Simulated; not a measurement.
# AlF2H3OS: a reaction over two bond lengths

A grid of calculations on AlF2H3OS, to see where the energy is lowest and how it rises around there.

Computed with an electronic-structure code. Level: RKS B3LYP-D4/def2-SVP.

## (1) Reference run: AlF₂H₃OS, relaxed

Contents of input.yaml:

```yaml
crystal:
  periodic: [false, false, false]
  atoms:
    - { symbol: Al, position_ang: [-0.788546, -0.391464, -0.598484] }
    - { symbol: S, position_ang: [1.751045, 0.307703, -0.735203] }
    - { symbol: F, position_ang: [-1.040569, -2.040022, -0.63335] }
    - { symbol: F, position_ang: [-1.828288, 0.714773, -1.284515] }
    - { symbol: H, position_ang: [0.865158, 0.309636, 0.823999] }
    - { symbol: O, position_ang: [-0.24054, 0.15855, 1.438082] }
    - { symbol: H, position_ang: [1.397403, 1.605591, -0.96689] }
    - { symbol: H, position_ang: [-0.115663, -0.664867, 1.956361] }
basis:
  gaussian: { orbitals: def2-SVP }
hamiltonian:
  xc: { name: B3LYP }
  dispersion: d4
output:
  forces: true
relax:
  f_tol: 0.02
  max_steps: 120
  constraints:
    - { distance: [0, 5] }
    - { distance: [1, 4] }
    - { distance: [0, 1] }
    - { distance: [4, 5] }
  escape_saddle: false
```

The run is started by

```console
$ dft run input.yaml --threads 1 --pin off --max-ram 2560MiB --backend cpu --events-out ev --progress --plain --runs-dir out
```

The program printed (excerpt; [...] marks lines left out):

```text
Warning: RAYON_NUM_THREADS=1 ignored (pool sized by the plan → 1); use --threads N
[...]
Functional definition: B3LYP
[...]
918 factors; integrals over basis functions are off by at most 3.8e-4 eV
[...]
mean field -24956.60049526 eV, -917.1381520096 hartree, gradient 1.3e-5 eV, S^2 0.000000; 0 other end points of the search recorded, 0 dependent functions left out
[...]
reference -24956.60073788 eV, -917.1381609254 hartree; 29, 29 occupied and 64, 64 virtual orbitals, 918 factors
relax step   1: F+E_penalty+E_count = -24956.84907913 eV  Δ(F+E_penalty+E_count) = +0.000e0 eV  max|allowed force component| = 4.887e-1 eV/Å  Δτ_max = 0.0000 Å  (27 SCF iters, accepted)
[...]
relax step   4: F+E_penalty+E_count = -24956.86137020 eV  Δ(F+E_penalty+E_count) = -9.426e-4 eV  max|allowed force component| = 2.147e-2 eV/Å  Δτ_max = 0.0149 Å  (31 SCF iters, accepted)
[...]
relax step   5: F+E_penalty+E_count = -24956.86145525 eV  Δ(F+E_penalty+E_count) = -8.506e-5 eV  max|allowed force component| = 8.944e-3 eV/Å  Δτ_max = 0.0053 Å  (22 SCF iters, accepted)
  distance Al 0 - O 5 held at 2.179547 Å   reaction = +2.0949e0 eV/Å
  distance S 1 - H 4 held at 1.793296 Å   reaction = +1.7424e-1 eV/Å
  distance Al 0 - S 1 held at 2.637622 Å   reaction = +1.6066e0 eV/Å
  distance H 4 - O 5 held at 1.273771 Å   reaction = +1.8874e0 eV/Å
918 factors; integrals over basis functions are off by at most 3.7e-4 eV
mean field -24956.61262603 eV, -917.1385978069 hartree, gradient 2.1e-5 eV, S^2 0.000000; 1 other end points of the search recorded, 0 dependent functions left out
[...]
reference -24956.61286902 eV, -917.1386067367 hartree; 29, 29 occupied and 64, 64 virtual orbitals, 918 factors
Total energy: -24956.86169825 eV, -917.1477510421 hartree
Atom 0 at    -0.796893    -0.395518    -0.605481 Å, force     2.085107     0.937447     1.876379 eV/Å
Atom 1 at     1.740144     0.313687    -0.737842 Å, force    -1.629617    -0.430604     0.230842 eV/Å
Atom 2 at    -1.038237    -2.031669    -0.652362 Å, force     0.002025     0.000543     0.000157 eV/Å
Atom 3 at    -1.832389     0.704017    -1.275102 Å, force    -0.004209     0.008462    -0.001861 eV/Å
Atom 4 at     0.871282     0.310981     0.830910 Å, force    -1.555010    -0.251330     0.738978 eV/Å
Atom 5 at    -0.238492     0.139695     1.432205 Å, force     1.110101    -0.258692    -2.853628 eV/Å
Atom 6 at     1.418184     1.608259    -0.979523 Å, force    -0.002800    -0.002173     0.000276 eV/Å
Atom 7 at    -0.123600    -0.649551     1.987195 Å, force    -0.005596    -0.003653     0.008857 eV/Å
Dipole moment:     0.212888     0.014631     0.323011 e Å
```

Run time: 26 s. Hardware: 1 thread of Arm Neoverse V1, shared host; peak memory 0.19 GiB.

Step by step:

| step | energy from step 1 (eV) | largest force component (eV/Å) |
| --- | --- | --- |
| 1 | 0.0000 | 0.4887 |
| 2 | -0.0085 | 0.2314 |
| 3 | -0.0113 | 0.0614 |
| 4 | -0.0123 | 0.0215 |
| 5 | -0.0124 | 0.0089 |

Distances of close pairs at the start and the end, largest changes first:

| bond | before (Å) | after (Å) | change (Å) |
| --- | --- | --- | --- |
| Al1–F4 | 1.666 | 1.652 | -0.014 |
| Al1–F3 | 1.668 | 1.655 | -0.014 |
| S2–H7 | 1.365 | 1.356 | -0.009 |
| O6–H8 | 0.981 | 0.972 | -0.009 |
| Al1–S2 | 2.638 | 2.638 | +0.000 |
| Al1–O6 | 2.180 | 2.180 | +0.000 |

## (2) The grid

- distance S2–H5 (bond that forms): 9 values from 1.224 to 3.024 Å
- distance Al1–S2 (bond that breaks): 9 values from 2.034 to 3.534 Å

Relaxed at each point: all other coordinates. Energies count from a guessed transition structure relaxed with its forming and breaking bonds held. Points are written as (first, second).

Of the runs on the grid, 3 are shown in the steps below; the others differ only in the two coordinates.

## (3) Grid point (3.024 Å, 2.145 Å)

Contents of input.yaml:

```yaml
crystal:
  periodic: [false, false, false]
  atoms:
    - { symbol: Al, position_ang: [-0.383361, -0.228932, -0.612817] }
    - { symbol: S, position_ang: [1.610617, 0.262388, -1.232239] }
    - { symbol: F, position_ang: [-0.784015, -1.852204, -0.506635] }
    - { symbol: F, position_ang: [-1.619978, 0.798809, -1.054915] }
    - { symbol: H, position_ang: [0.63059, 0.220158, 1.62824] }
    - { symbol: O, position_ang: [-0.263595, 0.016192, 1.343269] }
    - { symbol: H, position_ang: [1.286102, 1.562622, -1.424779] }
    - { symbol: H, position_ang: [-0.476363, -0.779135, 1.859877] }
basis:
  gaussian: { orbitals: def2-SVP }
hamiltonian:
  xc: { name: B3LYP }
  dispersion: d4
output:
  forces: true
relax:
  f_tol: 0.02
  max_steps: 50
  escape_saddle: false
  constraints: [{ distance: [1, 4] }, { distance: [0, 1] }]
scf:
  lower_state_search: "off"
```

The run is started by

```console
$ dft run input.yaml --threads 1 --pin off --max-ram 2560MiB --backend cpu --events-out ev --progress --plain --runs-dir out
```

The program printed (excerpt; [...] marks lines left out):

```text
Warning: RAYON_NUM_THREADS=1 ignored (pool sized by the plan → 1); use --threads N
[...]
Functional definition: B3LYP
[...]
916 factors; integrals over basis functions are off by at most 3.3e-4 eV
[...]
mean field -24957.86035639 eV, -917.1844510519 hartree, gradient 4.9e-6 eV, S^2 0.000000; 0 other end points of the search recorded, 0 dependent functions left out
[...]
reference -24957.86059581 eV, -917.1844598504 hartree; 29, 29 occupied and 64, 64 virtual orbitals, 916 factors
relax step   1: F+E_penalty+E_count = -24958.11868734 eV  Δ(F+E_penalty+E_count) = +0.000e0 eV  max|allowed force component| = 6.166e-1 eV/Å  Δτ_max = 0.0000 Å  (14 SCF iters, accepted)
[...]
relax step   6: F+E_penalty+E_count = -24958.14864101 eV  Δ(F+E_penalty+E_count) = -7.032e-4 eV  max|allowed force component| = 2.116e-2 eV/Å  Δτ_max = 0.0235 Å  (20 SCF iters, accepted)
[...]
  distance Al 0 - S 1 held at 2.145001 Å   reaction = -9.2462e-1 eV/Å
Total energy: -24958.14911091 eV, -917.1950625850 hartree
Atom 0 at    -0.375812    -0.210856    -0.594165 Å, force    -0.863394    -0.216217     0.257888 eV/Å
Atom 1 at     1.622775     0.286409    -1.193670 Å, force     0.853396     0.214992    -0.245530 eV/Å
Atom 2 at    -0.761761    -1.838818    -0.458216 Å, force     0.004650     0.003843     0.001133 eV/Å
Atom 3 at    -1.604104     0.832924    -1.023774 Å, force    -0.000506     0.004551    -0.004502 eV/Å
Atom 4 at     0.622630     0.232405     1.659638 Å, force     0.008121     0.001180    -0.014421 eV/Å
Atom 5 at    -0.274697    -0.003354     1.369770 Å, force    -0.003975     0.005998    -0.003923 eV/Å
Atom 6 at     1.284580     1.548276    -1.549726 Å, force     0.000377    -0.004178     0.002364 eV/Å
Atom 7 at    -0.513614    -0.847088     1.790145 Å, force     0.001331    -0.010169     0.006991 eV/Å
Dipole moment:     0.323837     0.102089     0.949857 e Å
Checks for a lower state left out: stability, starts, cluster_reference, orbital_swaps, neighbouring_geometries, increment
```

Run time: 23 s. Hardware: 1 thread of Arm Neoverse V1, shared host; peak memory 0.17 GiB.

On the map this point reads −124 kJ/mol.

## (4) Grid point (1.358 Å, 3.534 Å)

Contents of input.yaml:

```yaml
crystal:
  periodic: [false, false, false]
  atoms:
    - { symbol: Al, position_ang: [-1.160629, -0.505538, -0.064707] }
    - { symbol: S, position_ang: [2.142279, 0.479089, -0.84603] }
    - { symbol: F, position_ang: [-1.171476, -1.988398, -0.80391] }
    - { symbol: F, position_ang: [-1.338578, 0.847083, -1.01006] }
    - { symbol: H, position_ang: [2.004779, 1.12066, 0.342937] }
    - { symbol: O, position_ang: [-0.909376, -0.27661, 1.590121] }
    - { symbol: H, position_ang: [1.254249, 1.317458, -1.432104] }
    - { symbol: H, position_ang: [-0.821248, -0.993843, 2.223753] }
basis:
  gaussian: { orbitals: def2-SVP }
hamiltonian:
  xc: { name: B3LYP }
  dispersion: d4
output:
  forces: true
relax:
  f_tol: 0.02
  max_steps: 50
  escape_saddle: false
  constraints: [{ distance: [1, 4] }, { distance: [0, 1] }]
scf:
  lower_state_search: "off"
```

The run is started by

```console
$ dft run input.yaml --threads 1 --pin off --max-ram 2560MiB --backend cpu --events-out ev --progress --plain --runs-dir out
```

The program printed:

```text
Warning: RAYON_NUM_THREADS=1 ignored (pool sized by the plan → 1); use --threads N
The last accepted step is kept in <dir> (removed where the run ends without a failure and the disk answers)
Engine: dft, aarch64-unknown-linux-gnu
Functional definition: B3LYP
  parameter a0 = 0.2
  parameter ax = 0.72
  parameter ac = 0.81
  exchange = (1 - a0 - ax)*slater_x + ax*b88_x + a0*exact_x
  correlation = (1 - ac)*vwn_rpa_c + ac*lyp_c
these checks for a lower state are left out or cut short: stability, starts, cluster_reference, orbital_swaps, neighbouring_geometries, increment
916 factors; integrals over basis functions are off by at most 3.4e-4 eV
mean field evaluation 1: about -24948.6169 eV, gradient 7.2e1 eV
mean field evaluation 2: about -24930.2398 eV, gradient 1.2e2 eV
mean field evaluation 4: about -24957.0889 eV, gradient 6.7e0 eV
mean field evaluation 8: about -24957.1714 eV, gradient 5.2e-2 eV
mean field evaluation 16: about -24957.1714 eV, gradient 7.9e-7 eV
mean field -24957.17143955 eV, -917.1591338251 hartree, gradient 1.2e-6 eV, S^2 0.000000; 0 other end points of the search recorded, 0 dependent functions left out
the calculation of the forces begins
reference -24957.17169244 eV, -917.1591431185 hartree; 29, 29 occupied and 64, 64 virtual orbitals, 916 factors
relax step   1: F+E_penalty+E_count = -24957.40518287 eV  Δ(F+E_penalty+E_count) = +0.000e0 eV  max|allowed force component| = 2.316e-1 eV/Å  Δτ_max = 0.0000 Å  (15 SCF iters, accepted)
  distance S 1 - H 4 held at 1.357999 Å   reaction = +1.1842e-1 eV/Å
  distance Al 0 - S 1 held at 3.534000 Å   reaction = +6.0860e-1 eV/Å
these checks for a lower state are left out or cut short: stability, starts, cluster_reference, orbital_swaps, neighbouring_geometries, increment
916 factors; integrals over basis functions are off by at most 3.8e-4 eV
mean field -24957.03356474 eV, -917.1540670193 hartree, gradient 2.5e-6 eV, S^2 0.000000; 0 other end points of the search recorded, 0 dependent functions left out
the calculation of the forces begins
reference -24957.03382011 eV, -917.1540764038 hartree; 29, 29 occupied and 64, 64 virtual orbitals, 916 factors
relax step   2: F+E_penalty+E_count = -24957.25813571 eV  Δ(F+E_penalty+E_count) = +1.470e-1 eV  max|allowed force component| = 9.820e-1 eV/Å  Δτ_max = 0.1920 Å  (24 SCF iters, rejected (line search))
  distance S 1 - H 4 held at 1.357999 Å   reaction = +1.5704e-1 eV/Å
  distance Al 0 - S 1 held at 3.534000 Å   reaction = -1.5818e-1 eV/Å
these checks for a lower state are left out or cut short: stability, starts, cluster_reference, orbital_swaps, neighbouring_geometries, increment
916 factors; integrals over basis functions are off by at most 3.6e-4 eV
mean field evaluation 32: about -24957.1885 eV, gradient 1.4e-6 eV
mean field -24957.18854932 eV, -917.1597625977 hartree, gradient 1.4e-6 eV, S^2 0.000000; 0 other end points of the search recorded, 0 dependent functions left out
the calculation of the forces begins
reference -24957.18880228 eV, -917.1597718935 hartree; 29, 29 occupied and 64, 64 virtual orbitals, 916 factors
relax step   3: F+E_penalty+E_count = -24957.41848619 eV  Δ(F+E_penalty+E_count) = -1.330e-2 eV  max|allowed force component| = 3.101e-1 eV/Å  Δτ_max = 0.0959 Å  (19 SCF iters, accepted)
  distance S 1 - H 4 held at 1.357999 Å   reaction = +1.2488e-1 eV/Å
  distance Al 0 - S 1 held at 3.534000 Å   reaction = +3.2669e-1 eV/Å
these checks for a lower state are left out or cut short: stability, starts, cluster_reference, orbital_swaps, neighbouring_geometries, increment
916 factors; integrals over basis functions are off by at most 3.5e-4 eV
mean field -24957.19431432 eV, -917.1599744572 hartree, gradient 2.6e-6 eV, S^2 0.000000; 0 other end points of the search recorded, 0 dependent functions left out
the calculation of the forces begins
reference -24957.19456772 eV, -917.1599837695 hartree; 29, 29 occupied and 64, 64 virtual orbitals, 916 factors
relax step   4: F+E_penalty+E_count = -24957.42599944 eV  Δ(F+E_penalty+E_count) = -7.513e-3 eV  max|allowed force component| = 1.731e-1 eV/Å  Δτ_max = 0.0983 Å  (19 SCF iters, accepted)
  distance S 1 - H 4 held at 1.357999 Å   reaction = +1.1523e-1 eV/Å
  distance Al 0 - S 1 held at 3.534000 Å   reaction = +4.1545e-1 eV/Å
these checks for a lower state are left out or cut short: stability, starts, cluster_reference, orbital_swaps, neighbouring_geometries, increment
916 factors; integrals over basis functions are off by at most 3.5e-4 eV
mean field -24957.19569720 eV, -917.1600252772 hartree, gradient 2.5e-6 eV, S^2 0.000000; 0 other end points of the search recorded, 0 dependent functions left out
the calculation of the forces begins
reference -24957.19595048 eV, -917.1600345851 hartree; 29, 29 occupied and 64, 64 virtual orbitals, 916 factors
relax step   5: F+E_penalty+E_count = -24957.42724504 eV  Δ(F+E_penalty+E_count) = -1.246e-3 eV  max|allowed force component| = 1.375e-1 eV/Å  Δτ_max = 0.0304 Å  (19 SCF iters, accepted)
  distance S 1 - H 4 held at 1.357999 Å   reaction = +1.1260e-1 eV/Å
  distance Al 0 - S 1 held at 3.534000 Å   reaction = +4.2494e-1 eV/Å
these checks for a lower state are left out or cut short: stability, starts, cluster_reference, orbital_swaps, neighbouring_geometries, increment
916 factors; integrals over basis functions are off by at most 3.5e-4 eV
mean field -24957.19518365 eV, -917.1600064047 hartree, gradient 1.1e-6 eV, S^2 0.000000; 0 other end points of the search recorded, 0 dependent functions left out
the calculation of the forces begins
reference -24957.19543640 eV, -917.1600156931 hartree; 29, 29 occupied and 64, 64 virtual orbitals, 916 factors
relax step   6: F+E_penalty+E_count = -24957.42679624 eV  Δ(F+E_penalty+E_count) = +4.488e-4 eV  max|allowed force component| = 2.100e-1 eV/Å  Δτ_max = 0.0575 Å  (19 SCF iters, rejected (line search))
  distance S 1 - H 4 held at 1.357999 Å   reaction = +1.1284e-1 eV/Å
  distance Al 0 - S 1 held at 3.534000 Å   reaction = +4.0296e-1 eV/Å
these checks for a lower state are left out or cut short: stability, starts, cluster_reference, orbital_swaps, neighbouring_geometries, increment
916 factors; integrals over basis functions are off by at most 3.5e-4 eV
mean field -24957.19739944 eV, -917.1600878334 hartree, gradient 2.5e-6 eV, S^2 0.000000; 0 other end points of the search recorded, 0 dependent functions left out
the calculation of the forces begins
reference -24957.19765261 eV, -917.1600971373 hartree; 29, 29 occupied and 64, 64 virtual orbitals, 916 factors
relax step   7: F+E_penalty+E_count = -24957.42876383 eV  Δ(F+E_penalty+E_count) = -1.519e-3 eV  max|allowed force component| = 6.032e-2 eV/Å  Δτ_max = 0.0264 Å  (19 SCF iters, accepted)
  distance S 1 - H 4 held at 1.357999 Å   reaction = +1.1017e-1 eV/Å
  distance Al 0 - S 1 held at 3.534000 Å   reaction = +4.1366e-1 eV/Å
these checks for a lower state are left out or cut short: stability, starts, cluster_reference, orbital_swaps, neighbouring_geometries, increment
916 factors; integrals over basis functions are off by at most 3.6e-4 eV
mean field evaluation 64: about -24957.1988 eV, gradient 1.7e-5 eV
mean field -24957.19882269 eV, -917.1601401368 hartree, gradient 2.5e-6 eV, S^2 0.000000; 0 other end points of the search recorded, 0 dependent functions left out
the calculation of the forces begins
reference -24957.19907648 eV, -917.1601494635 hartree; 29, 29 occupied and 64, 64 virtual orbitals, 916 factors
relax step   8: F+E_penalty+E_count = -24957.42952633 eV  Δ(F+E_penalty+E_count) = -7.625e-4 eV  max|allowed force component| = 1.033e-2 eV/Å  Δτ_max = 0.0630 Å  (18 SCF iters, accepted)
  distance S 1 - H 4 held at 1.357999 Å   reaction = +1.1768e-1 eV/Å
  distance Al 0 - S 1 held at 3.534000 Å   reaction = +3.9309e-1 eV/Å
these checks for a lower state are left out or cut short: stability, starts, cluster_reference, orbital_swaps, neighbouring_geometries, increment
916 factors; integrals over basis functions are off by at most 3.6e-4 eV
mean field -24957.19934405 eV, -917.1601592965 hartree, gradient 2.4e-6 eV, S^2 0.000000; 0 other end points of the search recorded, 0 dependent functions left out
the calculation of the forces begins
reference -24957.19959806 eV, -917.1601686312 hartree; 29, 29 occupied and 64, 64 virtual orbitals, 916 factors
relax step   9: F+E_penalty+E_count = -24957.42981647 eV  Δ(F+E_penalty+E_count) = -2.901e-4 eV  max|allowed force component| = 3.781e-2 eV/Å  Δτ_max = 0.0386 Å  (18 SCF iters, accepted)
  distance S 1 - H 4 held at 1.357999 Å   reaction = +1.1591e-1 eV/Å
  distance Al 0 - S 1 held at 3.534000 Å   reaction = +3.8421e-1 eV/Å
these checks for a lower state are left out or cut short: stability, starts, cluster_reference, orbital_swaps, neighbouring_geometries, increment
916 factors; integrals over basis functions are off by at most 3.7e-4 eV
mean field -24957.19951380 eV, -917.1601655347 hartree, gradient 2.4e-6 eV, S^2 0.000000; 0 other end points of the search recorded, 0 dependent functions left out
the calculation of the forces begins
reference -24957.19976768 eV, -917.1601748646 hartree; 29, 29 occupied and 64, 64 virtual orbitals, 916 factors
relax step  10: F+E_penalty+E_count = -24957.42990480 eV  Δ(F+E_penalty+E_count) = -8.833e-5 eV  max|allowed force component| = 5.367e-2 eV/Å  Δτ_max = 0.0335 Å  (18 SCF iters, accepted)
  distance S 1 - H 4 held at 1.357999 Å   reaction = +1.1441e-1 eV/Å
  distance Al 0 - S 1 held at 3.534000 Å   reaction = +3.7012e-1 eV/Å
these checks for a lower state are left out or cut short: stability, starts, cluster_reference, orbital_swaps, neighbouring_geometries, increment
916 factors; integrals over basis functions are off by at most 3.7e-4 eV
mean field -24957.19881281 eV, -917.1601397737 hartree, gradient 2.4e-6 eV, S^2 0.000000; 0 other end points of the search recorded, 0 dependent functions left out
the calculation of the forces begins
reference -24957.19906675 eV, -917.1601491060 hartree; 29, 29 occupied and 64, 64 virtual orbitals, 916 factors
relax step  11: F+E_penalty+E_count = -24957.42954993 eV  Δ(F+E_penalty+E_count) = +3.549e-4 eV  max|allowed force component| = 5.011e-2 eV/Å  Δτ_max = 0.0480 Å  (18 SCF iters, rejected (line search))
  distance S 1 - H 4 held at 1.357999 Å   reaction = +1.1174e-1 eV/Å
  distance Al 0 - S 1 held at 3.534000 Å   reaction = +4.0262e-1 eV/Å
these checks for a lower state are left out or cut short: stability, starts, cluster_reference, orbital_swaps, neighbouring_geometries, increment
916 factors; integrals over basis functions are off by at most 3.7e-4 eV
mean field -24957.19951965 eV, -917.1601657498 hartree, gradient 2.3e-6 eV, S^2 0.000000; 0 other end points of the search recorded, 0 dependent functions left out
the calculation of the forces begins
reference -24957.19977354 eV, -917.1601750800 hartree; 29, 29 occupied and 64, 64 virtual orbitals, 916 factors
relax step  12: F+E_penalty+E_count = -24957.43007194 eV  Δ(F+E_penalty+E_count) = -1.671e-4 eV  max|allowed force component| = 1.734e-2 eV/Å  Δτ_max = 0.0143 Å  (20 SCF iters, accepted)
  distance S 1 - H 4 held at 1.357999 Å   reaction = +1.1782e-1 eV/Å
  distance Al 0 - S 1 held at 3.534000 Å   reaction = +3.8964e-1 eV/Å
Total energy: -24957.43032583 eV, -917.1686477204 hartree
Atom 0 at    -1.103287    -0.520395    -0.055136 Å, force     0.358083     0.110127    -0.108040 eV/Å
Atom 1 at     2.172102     0.520895    -0.877755 Å, force    -0.368032    -0.043244     0.186708 eV/Å
Atom 2 at    -1.242354    -1.997907    -0.788437 Å, force    -0.000706     0.003877    -0.001615 eV/Å
Atom 3 at    -1.263436     0.840853    -0.989823 Å, force    -0.002358    -0.002299     0.000344 eV/Å
Atom 4 at     2.143196     1.231955     0.278843 Å, force     0.005237    -0.062011    -0.098245 eV/Å
Atom 5 at    -0.991721    -0.328390     1.615808 Å, force     0.000260     0.003050     0.016926 eV/Å
Atom 6 at     1.212964     1.298326    -1.435921 Å, force     0.007110    -0.008872     0.001606 eV/Å
Atom 7 at    -0.927464    -1.045437     2.252421 Å, force     0.000406    -0.000628     0.002318 eV/Å
Dipole moment:     0.151404     0.025763     0.384921 e Å
Checks for a lower state left out: stability, starts, cluster_reference, orbital_swaps, neighbouring_geometries, increment
```

It took 37 s on 1 thread of Arm Neoverse V1, shared host; peak memory 0.16 GiB.

Relaxation path: (the energy doesn't fall at every step)

| step | energy from step 1 (eV) | largest force component (eV/Å) |
| --- | --- | --- |
| 1 | 0.0000 | 0.2316 |
| 2 | 0.1470 | 0.9820 |
| 3 | -0.0133 | 0.3101 |
| 4 | -0.0208 | 0.1731 |
| 5 | -0.0221 | 0.1375 |
| 6 | -0.0216 | 0.2100 |
| 7 | -0.0236 | 0.0603 |
| 8 | -0.0243 | 0.0103 |
| 9 | -0.0246 | 0.0378 |
| 10 | -0.0247 | 0.0537 |
| 11 | -0.0244 | 0.0501 |
| 12 | -0.0249 | 0.0173 |

Distances of close pairs at the start and the end, largest changes first:

| bond | before (Å) | after (Å) | change (Å) |
| --- | --- | --- | --- |
| Al1–O6 | 1.689 | 1.686 | -0.004 |
| Al1–F3 | 1.657 | 1.655 | -0.002 |
| Al1–F4 | 1.660 | 1.659 | -0.001 |
| S2–H7 | 1.355 | 1.355 | +0.000 |
| O6–H8 | 0.961 | 0.961 | -0.000 |
| S2–H5 | 1.358 | 1.358 | -0.000 |

Energy on the map's scale: −55 kJ/mol.

[end of part 1 of 2]
